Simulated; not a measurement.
# AlGeH8NSi: single point in a Gaussian basis, by script

The task is a single point in a Gaussian basis, for AlGeH8NSi.

Computed with the Python package of the program. Level of theory: Hartree-Fock/cc-pVDZ.

## 1. The system

Bond lengths: Al1–N2 1.846 Å, N2–Si3 1.788 Å, N2–Ge4 1.887 Å, Al1–H5 1.639 Å, Al1–H6 1.647 Å, Si3–H7 1.522 Å, Si3–H8 1.409 Å, Si3–H9 1.511 Å, Ge4–H10 1.506 Å, Ge4–H11 1.613 Å, Ge4–H12 1.515 Å. Angles (14 of 18 angles, heavy atoms first): Al1–N2–Si3 106.4°, Al1–N2–Ge4 108.5°, Si3–N2–Ge4 108.2°, N2–Al1–H5 122.3°, N2–Al1–H6 121.6°, N2–Si3–H7 107.6°, N2–Si3–H8 110.9°, N2–Si3–H9 109.9°, N2–Ge4–H10 109.3°, N2–Ge4–H11 105.4°, N2–Ge4–H12 110.1°, H5–Al1–H6 116.1°, H7–Si3–H8 109.3°, H7–Si3–H9 106.4°.

The script holds or builds the structure itself.

## 2. The script

run_energy.py

```python
# -*- coding: utf-8 -*-
import json

import dft as az

geometry_ang = [
    ("Al", (-1.0162, 1.501, -0.2784)),
    ("N", (0.4647, 0.5413, 0.2622)),
    ("Si", (-0.1077, -0.6198, 1.4959)),
    ("Ge", (1.1161, -0.438, -1.2128)),
    ("H", (-1.5756, 1.455, -1.8182)),
    ("H", (-1.8455, 2.4681, 0.766)),
    ("H", (1.0897, -1.449, 1.9372)),
    ("H", (-1.0934, -1.4741, 0.9621)),
    ("H", (-0.5868, 0.1253, 2.7203)),
    ("H", (1.4771, 0.5139, -2.3223)),
    ("H", (-0.1165, -1.3595, -1.6945)),
    ("H", (2.271, -1.3195, -0.7836)),
]
molecule = az.Crystal.molecule()
for symbol, xyz in geometry_ang:
    molecule = molecule.atom(symbol, xyz)

setup = molecule.calculation().basis(gaussian="cc-pVDZ").functional("HF")
trace = []
result = setup.session().plan().execute(on_event=trace.append)
r = result.report
for event in trace:
    if event["event"] == "mean_field_evaluation" and event["data"]["evaluation"] <= 25:
        print("pass {evaluation:3d}  E = {energy_ev:.6f} eV  gradient {gradient_ev:.1e}".format(**event["data"]))

print("reference energy %16.6f eV" % r["reference_energy_ev"])
print("total energy     %16.6f eV" % r["free_energy_ev"])
print("occupied (up, down):", r["n_occupied"], " virtual:", r["n_virtual"], " frozen:", r["n_frozen"])

state = r["mean_field"]["state"]
print(f"mean field: {state['energy']['hartree']:.7f} Ha, <S^2> = {abs(state['spin_squared']):.4f}, stability: {state.get('stability', {}).get('kind')}")
with open("algeh8nsi.json", "w") as handle:
    json.dump({k: r[k] for k in ("free_energy_ev", "reference_energy_ev", "n_occupied", "n_virtual")}, handle, indent=1)
```

## 3. Running it

On the command line:

```
$ python run_energy.py
```

Log:

```text
pass   1  E = -72522.908239 eV  gradient 3.6e+01
pass   2  E = -72522.918182 eV  gradient 3.6e+01
pass   3  E = -72524.882199 eV  gradient 2.5e+01
pass   4  E = -72526.358016 eV  gradient 3.8e+00
pass   5  E = -72526.415680 eV  gradient 3.9e-01
pass   6  E = -72526.416577 eV  gradient 1.1e-01
pass   7  E = -72526.416103 eV  gradient 1.1e-01
pass   8  E = -72526.416185 eV  gradient 8.8e-05
pass   9  E = -72526.416185 eV  gradient 1.1e-04
pass  10  E = -72526.416185 eV  gradient 1.6e-05
pass  11  E = -72526.416185 eV  gradient 1.6e-05
reference energy    -72526.416185 eV
total energy        -72526.416185 eV
occupied (up, down): [37, 37]  virtual: [80, 80]  frozen: 0
mean field: -2665.2966346 Ha, <S^2> = 0.0000, stability: minimum
```

Wall time 3.4 s (1 thread of Arm Neoverse V2, shared host); peak memory 0.33 GiB.

It wrote algeh8nsi.json:

```json
{
 "free_energy_ev": -72526.41618536557,
 "reference_energy_ev": -72526.41618536557,
 "n_occupied": [
  37,
  37
 ],
 "n_virtual": [
  80,
  80
 ]
}
```

Lines on the test bed's own set-up are left out of the output.

A comment line of the script is reworded here; the code is as run.

## 4. The run's own record

From the engine's report, whether the script printed it or not:

| item | value |
| --- | --- |
| SCF cycles in all | 11 |
| orbitals | 117 |
| total energy (eV) | -72526.41619 |

## 5. The command-line twin

The engine's input of that run, saved to a file, gives the whole log.

input.yaml

```yaml
crystal:
  periodic: [false, false, false]
  atoms:
    - { symbol: Al, position_ang: [-1.0162, 1.501, -0.2784] }
    - { symbol: "N", position_ang: [0.4647, 0.5413, 0.2622] }
    - { symbol: Si, position_ang: [-0.1077, -0.6198, 1.4959] }
    - { symbol: Ge, position_ang: [1.1161, -0.438, -1.2128] }
    - { symbol: H, position_ang: [-1.5756, 1.455, -1.8182] }
    - { symbol: H, position_ang: [-1.8455, 2.4681, 0.766] }
    - { symbol: H, position_ang: [1.0897, -1.449, 1.9372] }
    - { symbol: H, position_ang: [-1.0934, -1.4741, 0.9621] }
    - { symbol: H, position_ang: [-0.5868, 0.1253, 2.7203] }
    - { symbol: H, position_ang: [1.4771, 0.5139, -2.3223] }
    - { symbol: H, position_ang: [-0.1165, -1.3595, -1.6945] }
    - { symbol: H, position_ang: [2.271, -1.3195, -0.7836] }
basis:
  gaussian: { orbitals: cc-pVDZ }
hamiltonian:
  xc: hf
```

On the command line:

```
$ dft run input.yaml --threads 1 --pin off --max-ram 4096MiB --backend cpu --events-out ev --progress --plain --runs-dir out
```

Log:

```text
Warning: RAYON_NUM_THREADS=1 ignored (pool sized by the plan → 1); use --threads N
Engine: dft, aarch64-unknown-linux-gnu
Functional definition: HF
  exchange = exact_x
  correlation = 0
1168 factors; integrals over basis functions are off by at most 8.5e-4 eV
mean field evaluation 1: about -72522.9082 eV, gradient 3.6e1 eV
mean field evaluation 2: about -72522.9182 eV, gradient 3.6e1 eV
mean field evaluation 4: about -72526.3580 eV, gradient 3.8e0 eV
mean field evaluation 8: about -72526.4162 eV, gradient 8.8e-5 eV
mean field -72526.41618537 eV, -2665.2966346416 hartree, gradient 1.6e-5 eV, S^2 0.000000; 0 other end points of the search recorded, 0 dependent functions left out
reference -72526.41618537 eV, -2665.2966346416 hartree; 37, 37 occupied and 80, 80 virtual orbitals, 1168 factors
Total energy: -72526.41618537 eV, -2665.2966346416 hartree
```

Wall time 3.1 s (1 thread of Arm Neoverse V2, shared host); peak memory 0.26 GiB.

Script and command line differ by 0.000 meV in the energy.

## 6. What came out

| quantity | value |
| --- | --- |
| total energy | -72526.4162 eV |

The run converged in 11 cycles with 117 orbitals. Reading the output:
- The geometry is a force-field or estimated start, not a minimum of this method, and the basis set is short of its limit.
